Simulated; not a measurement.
# LaCo2B2 (I4/mmm): melt, quench and glass, part 3 of 4

What does a liquid and a glass of the formula of LaCo2B2 (I4/mmm) look like? Random packing, a short run at 2760 K, a quench and a relaxation.

DFT PBE, scalar-relativistic, plane waves, PAW.

## (13) Relaxing the quenched cell, volume free

The input, input.yaml:

```yaml
crystal:
  lattice:
    - [6.2416135244, 0.0, 0.0]
    - [0.0, 6.2416135244, 0.0]
    - [0.0, 0.0, 6.2416135244]
  atoms:
    - { symbol: B, position: [0.2502880187, 0.6753073902, 0.5317101549] }
    - { symbol: B, position: [0.9397433137, 0.5534041918, 0.9757166155] }
    - { symbol: B, position: [0.2582392202, 0.1400449788, 0.2799536374] }
    - { symbol: B, position: [0.0385442483, 0.7541422773, 0.1351157693] }
    - { symbol: B, position: [0.8670458485, 0.2853636963, 0.0179746878] }
    - { symbol: B, position: [0.4937441953, 0.8243484794, 0.0078529016] }
    - { symbol: Co, position: [0.258579859, 0.6897380428, 0.8430192697] }
    - { symbol: Co, position: [0.9797512463, 0.0384388726, 0.2188170832] }
    - { symbol: Co, position: [0.6215617613, 0.0886694344, 0.1337902608] }
    - { symbol: Co, position: [0.1591328461, 0.4480435729, 0.3048847603] }
    - { symbol: Co, position: [0.6389897537, 0.5186211275, 0.8683093842] }
    - { symbol: Co, position: [0.3105899411, 0.8471750349, 0.2428714105] }
    - { symbol: La, position: [0.29641495, 0.2365663415, 0.8341130057] }
    - { symbol: La, position: [0.8525077562, 0.8939747863, 0.7024995909] }
    - { symbol: La, position: [0.6461399009, 0.4640351838, 0.3387761474] }
basis:
  ecutwfc: 420
kpoints:
  mp_grid: { grid: [1, 1, 1] }
hamiltonian:
  xc: pbe
scf:
  occupations: { method: gaussian, width: 0.05 }
output:
  forces: true
  stress: true
  eigenvalues: true
relax:
  adjacent_minimum: "off"
  f_tol: 0.05
  max_steps: 45
  cell: { stress_tol: 0.3, fix: [shape] }
```

Command:

```sh
$ dft run input.yaml --threads 8 --pin off --max-ram 14336MiB --backend cpu --events-out ev --progress --plain --runs-dir out
```

The program printed, shortened:

```text
Warning: RAYON_NUM_THREADS=8 ignored (pool sized by the plan → 8); use --threads N
[...]
Pseudopotentials: kind: paw
Pseudopotential: B, paw, valence charge 3, recommended cutoff 420 eV (normal), B.paw
Pseudopotential: Co, paw, valence charge 17, recommended cutoff 420 eV (normal), Co.paw
Pseudopotential: La, paw, valence charge 11, recommended cutoff 420 eV (normal), La.paw
Functional definition: PBE
[...]
Crystal: 15 atoms, lattice volume = 243.159 Å³
[...]
relax step   5: F+E_penalty+E_count = -50447.15471276 eV  Δ(F+E_penalty+E_count) = -2.598e-1 eV  max|allowed force component| = 1.787e-1 eV/Å  Δτ_max = 0.0948 Å  P = -0.119 GPa  Ω = 206.979 Å³  energy of the carried Pulay correction = +2.997e-2 eV  fix = [alpha, beta, gamma, b/a, c/a]  [...]
SCF iter   8: F=-50447.106934 eV  HF=-50447.106935 eV  |F-HF|=3.21e-7  |Δ(HF+E_count)|=   1.02e-8  Δρ=1.72e-5  dr2=4.24e-7  ethr=9.80e-10  ⟨swp⟩=5.0  Hψ=370  notcnv=0
```

## (14) The output, continued: the quenched cell relaxed, volume free

The log, continued:

```text
SCF 6 converged in 8 iterations: F = -50447.106934 eV  dr2 = 4.24e-7
relax step   6: F+E_penalty+E_count = -50447.10693444 eV  Δ(F+E_penalty+E_count) = +4.778e-2 eV  max|allowed force component| = 5.103e-1 eV/Å  Δτ_max = 0.1000 Å  P = +0.272 GPa  Ω = 206.610 Å³  energy of the carried Pulay correction = +3.030e-2 eV  fix = [alpha, beta, gamma, b/a, c/a]  (8 SCF iters, dr2 threshold 1.50e-6 eV, rejected (line search))
Crystal: 15 atoms, lattice volume = 206.695 Å³
iter 1 solved again at ethr=1.62e-4 eV; its pass at ethr=3.10e-3 eV (dr2=2.48e-1 eV) is discarded
SCF iter   1: F=—  HF=-50447.199896 eV  |F-HF|=—  |Δ(HF+E_count)|=         —  Δρ=1.12e-2  dr2=2.42e-1  ethr=1.62e-4  ⟨swp⟩=2.0  Hψ=448  notcnv=0
preconditioner: auto → Resta (q_TF=auto, 2.595 Å⁻¹)  ε∞=14.8  [insulator: Δε(μ)=0.390 eV  Ē_g=6.928 eV  σ=0.050 eV  W_gap=0.50  n_scr=56 (ndim 8)  ℏωp=25.7 eV  f_vac=0.000  D(μ)=22.57/eV (n_scr^D=304)  ε∞_Penn≈14.8]
SCF iter   2: F=—  HF=-50447.178836 eV  |F-HF|=—  |Δ(HF+E_count)|=   2.11e-2  Δρ=4.59e-3  dr2=4.81e-2  ethr=1.58e-4  ⟨swp⟩=2.0  Hψ=107  notcnv=0
SCF iter   3: F=—  HF=-50447.171884 eV  |F-HF|=—  |Δ(HF+E_count)|=   6.95e-3  Δρ=1.45e-3  dr2=5.15e-3  ethr=3.15e-5  ⟨swp⟩=2.0  Hψ=133  notcnv=0
SCF iter   4: F=—  HF=-50447.171412 eV  |F-HF|=—  |Δ(HF+E_count)|=   4.71e-4  Δρ=3.62e-4  dr2=2.35e-4  ethr=3.37e-6  ⟨swp⟩=2.0  Hψ=133  notcnv=0
SCF iter   5: F=—  HF=-50447.171407 eV  |F-HF|=—  |Δ(HF+E_count)|=   4.90e-6  Δρ=1.82e-4  dr2=5.15e-5  ethr=1.53e-7  ⟨swp⟩=3.0  Hψ=188  notcnv=0
SCF iter   6: F=—  HF=-50447.171263 eV  |F-HF|=—  |Δ(HF+E_count)|=   1.45e-4  Δρ=8.05e-5  dr2=1.03e-5  ethr=3.36e-8  ⟨swp⟩=2.0  Hψ=113  notcnv=0
SCF iter   7: F=—  HF=-50447.171302 eV  |F-HF|=—  |Δ(HF+E_count)|=   3.96e-5  Δρ=2.44e-5  dr2=1.05e-6  ethr=6.71e-9  ⟨swp⟩=2.0  Hψ=128  notcnv=0
SCF iter   8: F=—  HF=-50447.171302 eV  |F-HF|=—  |Δ(HF+E_count)|=   5.15e-9  Δρ=1.45e-5  dr2=3.24e-7  ethr=6.83e-10  ⟨swp⟩=2.0  Hψ=127  notcnv=0
SCF iter   9: F=—  HF=-50447.171302 eV  |F-HF|=—  |Δ(HF+E_count)|=   1.35e-8  Δρ=4.07e-6  dr2=3.22e-8  ethr=2.12e-10  ⟨swp⟩=2.0  Hψ=128  notcnv=0
SCF iter  10: F=—  HF=-50447.171302 eV  |F-HF|=—  |Δ(HF+E_count)|=   1.90e-9  Δρ=2.28e-6  dr2=9.15e-9  ethr=3.53e-12  ⟨swp⟩=9.0  Hψ=437  notcnv=0
SCF iter  11: F=-50447.171302 eV  HF=-50447.171302 eV  |F-HF|=1.22e-9  |Δ(HF+E_count)|=  1.09e-10  Δρ=9.85e-7  dr2=1.63e-9  ethr=3.53e-12  ⟨swp⟩=4.0  Hψ=326  notcnv=0
SCF 7 converged in 11 iterations: F = -50447.171302 eV  dr2 = 1.63e-9
relax step   7: F+E_penalty+E_count = -50447.17130247 eV  Δ(F+E_penalty+E_count) = -1.659e-2 eV  max|allowed force component| = 1.444e-1 eV/Å  Δτ_max = 0.0487 Å  P = -0.040 GPa  Ω = 206.695 Å³  energy of the carried Pulay correction = +3.023e-2 eV  fix = [alpha, beta, gamma, b/a, c/a]  reactions: b/a -0.593, c/a -3.732 GPa; alpha -1.582, beta -0.056, gamma +0.100 GPa/rad  (11 SCF iters, accepted)
Crystal: 15 atoms, lattice volume = 206.509 Å³
iter 1 solved again at ethr=3.15e-5 eV; its pass at ethr=3.10e-3 eV (dr2=4.82e-2 eV) is discarded
SCF iter   1: F=—  HF=-50447.176811 eV  |F-HF|=—  |Δ(HF+E_count)|=         —  Δρ=4.92e-3  dr2=4.77e-2  ethr=3.15e-5  ⟨swp⟩=4.0  Hψ=431  notcnv=0
preconditioner: auto → Resta (q_TF=auto, 2.595 Å⁻¹)  ε∞=14.8  [insulator: Δε(μ)=0.398 eV  Ē_g=6.925 eV  σ=0.050 eV  W_gap=0.50  n_scr=56 (ndim 8)  ℏωp=25.7 eV  f_vac=0.000  D(μ)=22.57/eV (n_scr^D=304)  ε∞_Penn≈14.8]
SCF iter   2: F=—  HF=-50447.170949 eV  |F-HF|=—  |Δ(HF+E_count)|=   5.86e-3  Δρ=2.01e-3  dr2=9.61e-3  ethr=3.12e-5  ⟨swp⟩=4.0  Hψ=106  notcnv=0
SCF iter   3: F=—  HF=-50447.169293 eV  |F-HF|=—  |Δ(HF+E_count)|=   1.66e-3  Δρ=6.01e-4  dr2=9.37e-4  ethr=6.28e-6  ⟨swp⟩=2.0  Hψ=136  notcnv=0
SCF iter   4: F=—  HF=-50447.169135 eV  |F-HF|=—  |Δ(HF+E_count)|=   1.58e-4  Δρ=2.18e-4  dr2=1.02e-4  ethr=6.12e-7  ⟨swp⟩=2.0  Hψ=122  notcnv=0
SCF iter   5: F=—  HF=-50447.169123 eV  |F-HF|=—  |Δ(HF+E_count)|=   1.19e-5  Δρ=1.07e-4  dr2=1.90e-5  ethr=6.67e-8  ⟨swp⟩=2.0  Hψ=128  notcnv=0
SCF iter   6: F=—  HF=-50447.169122 eV  |F-HF|=—  |Δ(HF+E_count)|=   1.37e-6  Δρ=3.02e-5  dr2=1.79e-6  ethr=1.24e-8  ⟨swp⟩=2.0  Hψ=167  notcnv=0
SCF iter   7: F=-50447.169121 eV  HF=-50447.169122 eV  |F-HF|=2.15e-7  |Δ(HF+E_count)|=   2.65e-8  Δρ=1.30e-5  dr2=3.33e-7  ethr=8.52e-10  ⟨swp⟩=12.0  Hψ=470  notcnv=0
SCF 8 converged in 7 iterations: F = -50447.169121 eV  dr2 = 3.33e-7
relax step   8: F+E_penalty+E_count = -50447.16912142 eV  Δ(F+E_penalty+E_count) = +2.181e-3 eV  max|allowed force component| = 1.769e-1 eV/Å  Δτ_max = 0.0364 Å  P = +0.110 GPa  Ω = 206.509 Å³  energy of the carried Pulay correction = +3.039e-2 eV  fix = [alpha, beta, gamma, b/a, c/a]  (7 SCF iters, dr2 threshold 1.30e-6 eV, rejected (line search))
Crystal: 15 atoms, lattice volume = 206.678 Å³
iter 1 solved again at ethr=1.54e-5 eV; its pass at ethr=3.10e-3 eV (dr2=2.36e-2 eV) is discarded
SCF iter   1: F=—  HF=-50447.179345 eV  |F-HF|=—  |Δ(HF+E_count)|=         —  Δρ=3.42e-3  dr2=2.27e-2  ethr=1.54e-5  ⟨swp⟩=2.0  Hψ=442  notcnv=0
preconditioner: auto → Resta (q_TF=auto, 2.595 Å⁻¹)  ε∞=14.7  [insulator: Δε(μ)=0.407 eV  Ē_g=6.932 eV  σ=0.050 eV  W_gap=0.50  n_scr=56 (ndim 8)  ℏωp=25.7 eV  f_vac=0.000  D(μ)=22.57/eV (n_scr^D=304)  ε∞_Penn≈14.7]
SCF iter   2: F=—  HF=-50447.176427 eV  |F-HF|=—  |Δ(HF+E_count)|=   2.92e-3  Δρ=1.44e-3  dr2=4.41e-3  ethr=1.48e-5  ⟨swp⟩=3.0  Hψ=101  notcnv=0
SCF iter   3: F=—  HF=-50447.175581 eV  |F-HF|=—  |Δ(HF+E_count)|=   8.46e-4  Δρ=4.52e-4  dr2=5.19e-4  ethr=2.88e-6  ⟨swp⟩=2.0  Hψ=123  notcnv=0
SCF iter   4: F=—  HF=-50447.175499 eV  |F-HF|=—  |Δ(HF+E_count)|=   8.21e-5  Δρ=1.47e-4  dr2=4.42e-5  ethr=3.39e-7  ⟨swp⟩=3.0  Hψ=165  notcnv=0
SCF iter   5: F=—  HF=-50447.175551 eV  |F-HF|=—  |Δ(HF+E_count)|=   5.15e-5  Δρ=6.91e-5  dr2=8.27e-6  ethr=2.89e-8  ⟨swp⟩=2.0  Hψ=128  notcnv=0
SCF iter   6: F=—  HF=-50447.175579 eV  |F-HF|=—  |Δ(HF+E_count)|=   2.86e-5  Δρ=2.34e-5  dr2=1.05e-6  ethr=5.41e-9  ⟨swp⟩=2.0  Hψ=167  notcnv=0
SCF iter   7: F=—  HF=-50447.175579 eV  |F-HF|=—  |Δ(HF+E_count)|=   3.12e-8  Δρ=1.09e-5  dr2=2.31e-7  ethr=6.87e-10  ⟨swp⟩=2.0  Hψ=169  notcnv=0
SCF iter   8: F=—  HF=-50447.175579 eV  |F-HF|=—  |Δ(HF+E_count)|=  3.86e-10  Δρ=5.64e-6  dr2=4.61e-8  ethr=1.51e-10  ⟨swp⟩=2.0  Hψ=120  notcnv=0
SCF iter   9: F=—  HF=-50447.175579 eV  |F-HF|=—  |Δ(HF+E_count)|=  2.76e-10  Δρ=1.83e-6  dr2=6.32e-9  ethr=3.01e-11  ⟨swp⟩=2.0  Hψ=110  notcnv=0
SCF iter  10: F=-50447.175579 eV  HF=-50447.175579 eV  |F-HF|=6.55e-10  |Δ(HF+E_count)|=  3.86e-10  Δρ=8.21e-7  dr2=9.38e-10  ethr=3.53e-12  ⟨swp⟩=14.0  Hψ=439  notcnv=0
SCF 9 converged in 10 iterations: F = -50447.175579 eV  dr2 = 9.38e-10
relax step   9: F+E_penalty+E_count = -50447.17557919 eV  Δ(F+E_penalty+E_count) = -4.277e-3 eV  max|allowed force component| = 3.617e-2 eV/Å  Δτ_max = 0.0182 Å  P = +0.019 GPa  Ω = 206.678 Å³  energy of the carried Pulay correction = +3.024e-2 eV  fix = [alpha, beta, gamma, b/a, c/a]  reactions: b/a -0.657, c/a -3.734 GPa; alpha -1.500, beta -0.133, gamma -0.032 GPa/rad  (10 SCF iters, accepted)
Basis set: ecut = 420 eV, 3959 PW (Γ), exchange–correlation on 80×80×80 points (8 copies of the dense FFT grid, shifted against one another)
Initial wavefunctions: pseudopotential atomic-orbital guess (no wavefunctions were taken with the density)
iter 1 solved again at ethr=2.76e-7 eV; its pass at ethr=3.10e-3 eV (dr2=4.22e-4 eV) is discarded
SCF iter   1: F=—  HF=-50447.156278 eV  |F-HF|=—  |Δ(HF+E_count)|=         —  Δρ=6.40e-4  dr2=9.72e-5  ethr=2.76e-7  ⟨swp⟩=4.0  Hψ=676  notcnv=0
preconditioner: auto → Resta (q_TF=auto, 2.595 Å⁻¹)  ε∞=14.8  [insulator: Δε(μ)=0.399 eV  Ē_g=6.927 eV  σ=0.050 eV  W_gap=0.50  n_scr=56 (ndim 8)  ℏωp=25.7 eV  f_vac=0.000  D(μ)=22.57/eV (n_scr^D=304)  ε∞_Penn≈14.8]
SCF iter   2: F=—  HF=-50447.156350 eV  |F-HF|=—  |Δ(HF+E_count)|=   7.19e-5  Δρ=3.05e-4  dr2=2.33e-5  ethr=6.35e-8  ⟨swp⟩=2.0  Hψ=97  notcnv=0
SCF iter   3: F=—  HF=-50447.156348 eV  |F-HF|=—  |Δ(HF+E_count)|=   2.64e-6  Δρ=8.29e-5  dr2=6.28e-6  ethr=1.52e-8  ⟨swp⟩=2.0  Hψ=163  notcnv=0
SCF iter   4: F=—  HF=-50447.156372 eV  |F-HF|=—  |Δ(HF+E_count)|=   2.45e-5  Δρ=1.26e-5  dr2=2.52e-7  ethr=4.10e-9  ⟨swp⟩=3.0  Hψ=173  notcnv=0
SCF iter   5: F=—  HF=-50447.156372 eV  |F-HF|=—  |Δ(HF+E_count)|=   5.87e-9  Δρ=4.14e-6  dr2=2.53e-8  ethr=1.65e-10  ⟨swp⟩=1.0  Hψ=92  notcnv=0
SCF iter   6: F=—  HF=-50447.156372 eV  |F-HF|=—  |Δ(HF+E_count)|=   1.54e-9  Δρ=1.94e-6  dr2=6.44e-9  ethr=3.53e-12  ⟨swp⟩=13.0  Hψ=365  notcnv=0
SCF iter   7: F=-50447.156372 eV  HF=-50447.156372 eV  |F-HF|=1.67e-10  |Δ(HF+E_count)|=  4.07e-10  Δρ=4.45e-7  dr2=2.47e-10  ethr=3.53e-12  ⟨swp⟩=4.0  Hψ=325  notcnv=0
SCF 10 converged in 7 iterations: F = -50447.156372 eV  dr2 = 2.47e-10
relax step  10: F+E_penalty+E_count = -50447.15637206 eV  Δ(F+E_penalty+E_count) = +1.921e-2 eV  max|allowed force component| = 3.640e-2 eV/Å  Δτ_max = 0.0000 Å  P = -0.021 GPa  Ω = 206.678 Å³  fix = [alpha, beta, gamma, b/a, c/a]  reactions: b/a -0.656, c/a -3.737 GPa; alpha -1.501, beta -0.131, gamma -0.034 GPa/rad  stress off target by 2.06e-2 GPa on what of the cell is left free  SCF on the basis re-selected at this cell (its energy is not comparable with the rows above)  (7 SCF iters)
basis re-selected at this cell: Δ(F+E_penalty+E_count) = +1.921e-2 eV, ΔP = -0.039 GPa vs the last step (what re-selecting the basis moved, of the pressure what is left beyond the Pulay correction that the steps carried, after the strain that the cell walked since its last selection, with what the two solves' SCF thresholds leave and, on support functions, any second-order correction that the steps lacked; it is no measure of the basis error at this ecutwfc). The dense FFT grid was sized anew with the basis: this SCF ran on 40×40×40 points, the steps before it on 45×45×45, so part of this shift can come from that change (see relax.cell in the input reference). This SCF's stress stands 2.06e-2 GPa from its target on what of the cell is left free (relax.cell.stress_tol is 3.00e-1 GPa) and its largest allowed force component is 3.64e-2 eV/Å (relax.f_tol is 5.00e-2 eV/Å): within both
SCF converged after 7 iterations
Free energy (F): -50447.156372 eV
Harris-Foulkes:  -50447.156372 eV  (|F-HF|=1.67e-10)
Internal energy: -50447.128163 eV  (E = F + TS)
E sigma→0 (E₀):  -50447.142267 eV
Entropy (-TS):   -0.028209 eV (-1.881 meV/atom)
Fermi energy:    13.617056 eV
--- Per-component energies (eV) ---
  E_band       = -1868.918895
  E_kinetic    = 3614.786390
  E_local      = -26316.367233  (includes V_loc(G=0)·N_el)
  E_nonlocal   = 3079.164811
  E_hartree    = 11410.326689
  E_xc         = -1572.398393
  E_vxc        = -1913.096659  (∫ρ·V_xc dr)
  E_paw        = -25817.989870  (= ΣΔE_a)
  E_vpaw       = -3154.058497  (= ΣTr[D̂ρ^β])
  E_aug_tail   = 0.000456  (compensation charges beyond the density's cutoff)
  E_ewald      = -14844.651011
  E_smearing   = -0.028209  (= −TS)
  E_closure    = -0.000000  (closes the sum)
  Σ components = -50447.156372   (vs F -50447.156372, Δ=0.00e0)
--- Forces (eV/Å), atoms counted from 1 ---
  atom   1  B     -0.02748275    -0.00464099    -0.02361083
  atom   2  B      0.01609707     0.02532641     0.00116668
  atom   3  B      0.02453727    -0.00839292    -0.02538926
  atom   4  B      0.02687057    -0.02619246    -0.00644568
  atom   5  B     -0.01478006    -0.00288656    -0.01669010
  atom   6  B      0.01292949     0.01428952    -0.00015155
  atom   7  Co    -0.00350458    -0.00570427    -0.00619461
  atom   8  Co    -0.00813672    -0.01447005     0.02587946
  atom   9  Co     0.02059038    -0.00456909    -0.00704992
  atom  10  Co    -0.01503988    -0.02686336     0.03520092
  atom  11  Co     0.00447863    -0.02814213     0.00796240
  atom  12  Co    -0.01798781     0.02107535     0.01848890
  atom  13  La    -0.03639818    -0.00097642     0.00538202
  atom  14  La    -0.00222694     0.02721110     0.00661393
  atom  15  La     0.02005399     0.03493576    -0.01515764
  max |Σ_I F_I| component: 4.73e-6 eV/Å
--- Stress (GPa, compression-positive) ---
        4.372308       0.033750       0.131370
        0.033750      -0.676831       1.500575
        0.131370       1.500575      -3.757209
  P = ⅓ Tr σ = -0.0206 GPa (-0.206 kbar)
--- Band table (eV) ---
  k-point 0: bands = ["-81.4062", "-81.3706", "-81.0382", "-81.0250", "-80.9986", "-80.9320", "-44.9984", "-44.8150", "-44.7623", "-44.6619", "-44.6583", "-44.5791", "-44.5338", "-44.5315", "-44.5025", "-44.4850", "-44.3803", "-44.3720", "-44.2610", "-44.1873", "-44.1085", "-44.0804", "-44.0384", "-43.8303", "-18.7417", "-18.5722", "-18.5001", "-3.2548", "-2.9039", "-2.7418", "-2.5524", "-2.5049", "-2.3837", "-2.3384", "-2.2523", "-1.9492", "3.1889", "5.3583", "5.9238", "6.4538", "7.1896", "7.8624", "8.9201", "9.1827", "9.3630", "9.5897", "9.7484", "9.8551", "10.1057", "10.1998", "10.5075", "10.6345", "10.7689", "10.9061", "11.0074", "11.2569", "11.3779", "11.4856", "11.5143", "11.6061", "11.6358", "11.7944", "11.8721", "12.0021", "12.0457", "12.2105", "12.3002", "12.3708", "12.5612", "12.7447", "12.7814", "12.9156", "12.9627", "13.0668", "13.3126", "13.4008", "13.6171", "14.0159", "14.1541", "14.5572", "14.7567", "14.9207", "15.0643", "15.2277", "15.3536", "15.4166", "15.6279", "15.7085", "15.7618", "15.8606", "15.8760", "16.0265"]
--- Relaxed structure (9 steps of the walk, 6 accepted, 1 SCFs on fresh bases) ---
  F+E_penalty+E_count = -50447.15637206 eV   max|allowed force component| = 3.640e-2 eV/Å   (the final SCF, on the basis selected at the relaxed cell)
  cell:  # Å, volume = 206.6778 Å³
    - [5.912410875971536, -4.29977353228141e-112, 8.808338848933686e-113]
    - [-4.29977353228141e-112, 5.912410875971536, -2.1463232130245202e-111]
    - [8.808338848933686e-113, -2.1463232130245202e-111, 5.912410875971536]
  atoms:
    - { symbol: B, position: [0.2472967704488051, 0.6843891033461815, 0.5345353433013859] }
    - { symbol: B, position: [0.9711037495289596, 0.5286725673344969, 0.9527659517023251] }
    - { symbol: B, position: [0.27328578775049456, 0.16014052819009106, 0.2827250744323304] }
    - { symbol: B, position: [0.04002058570521186, 0.7666503291525765, 0.12333251175428837] }
    - { symbol: B, position: [0.8694920331847442, 0.26540930328250495, 0.006619758056228301] }
    - { symbol: B, position: [0.5280733743555006, 0.7927842909218951, 0.017549314188643594] }
    - { symbol: Co, position: [0.2548058863054332, 0.6909288270474702, 0.8543251469568856] }
    - { symbol: Co, position: [0.969001468196568, 0.05343372155168888, 0.2509250672177808] }
    - { symbol: Co, position: [0.6103964269485002, 0.08223488023557485, 0.1421020446831814] }
    - { symbol: Co, position: [0.1391916058098789, 0.47134831861498977, 0.2829010449973756] }
    - { symbol: Co, position: [0.6452534753236541, 0.5006654919412048, 0.8872600617538772] }
    - { symbol: Co, position: [0.3182859113257968, 0.8528124127649281, 0.26194244188160853] }
    - { symbol: La, position: [0.2726392494293448, 0.219333629985204, 0.7951562274701081] }
    - { symbol: La, position: [0.8213788237749443, 0.9056737832064031, 0.6875742735114108] }
    - { symbol: La, position: [0.651047711212163, 0.4833962229247897, 0.35569041729256984] }
```

It took 9.1 s on 8 threads of Arm Neoverse V1, shared host; peak memory 0.46 GiB.

Relaxation path:

```csv
step,energy from step 1 (eV/cell),largest force component (eV/Å),pressure (GPa),volume (Å³)
1,0.0000,1.3614,-11.07,243.16
2,-1.7958,0.9726,-5.23,222.40
3,-2.3753,0.6731,5.21,200.48
4x,-2.3311,1.0662,-1.91,207.20
5,-2.6351,0.1787,-0.12,206.98
6x,-2.5874,0.5103,0.27,206.61
7,-2.6517,0.1444,-0.04,206.69
8x,-2.6495,0.1769,0.11,206.51
9,-2.6560,0.0362,0.02,206.68
10,-2.6368,0.0364,-0.02,206.68
```

Step 1 is the start. Step 10 repeats the geometry before on a plane-wave basis chosen anew for that cell, so the energy can jump there without any move; the table keeps such jumps. 3 steps were tried and not accepted (4, 6, 8; marked x where the table lists them).

| input's cell | before | after | change |
| --- | --- | --- | --- |
| a (Å) | 6.242 | 5.912 | -5.3 % |
| b (Å) | 6.242 | 5.912 | -5.3 % |
| c (Å) | 6.242 | 5.912 | -5.3 % |
| volume (Å³/atom) | 16.21 | 13.78 | -15.0 % |

The largest move, 0.29 Å, apart from the change of the cell, is shared by several atoms, La13 among them.

[end of part 3 of 4]
